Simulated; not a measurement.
# Nb2GaC: a trial structure relaxed, part 2 of 2

Where does Nb2GaC go from the start given, ZnCu2Ni type (P4/mmm, No. 123)?

DFT PBE, scalar-relativistic, plane waves, PAW. Earlier steps stand in the parts before.

### 4 Results

This closing draws on all 2 parts. Changes of volume or cell count from the first structure of part 1.

Formation energies count from the elements, computed with the same settings in runs not shown here.

```
                          quantity                                                                      value
                              cell  a = 4.156 Å, b = 4.156 Å, c = 3.238 Å, α = 90.00°, β = 90.00°, γ = 90.00°
                       space group                                                           P4/mmm (No. 123)
                            volume                                                              13.98 Å³/atom
                   gap on the mesh                                                               none (metal)
formation energy from the elements                                                             +0.631 eV/atom
```

What this shows: The space group stayed P4/mmm, and from the first guess the volume went from 14.42 to 13.98 Å³/atom. The formation energy of +0.63 eV/atom is positive, so the elements lie lower than this structure; another structure of the compound can lie lower.

Wall times with 4 atoms in the input: PBE single point, 2.7 s; PBE cell relaxation, 2.7 min. They ran on one thread of Arm Neoverse V2. Launch command: `dft run input.yaml --threads 1 --pin off --max-ram 2560MiB --backend cpu --events-out ev --progress --plain --runs-dir out`. Each time covers all that its run computed. The hosts were shared, so the times are rough. The program was a development build.
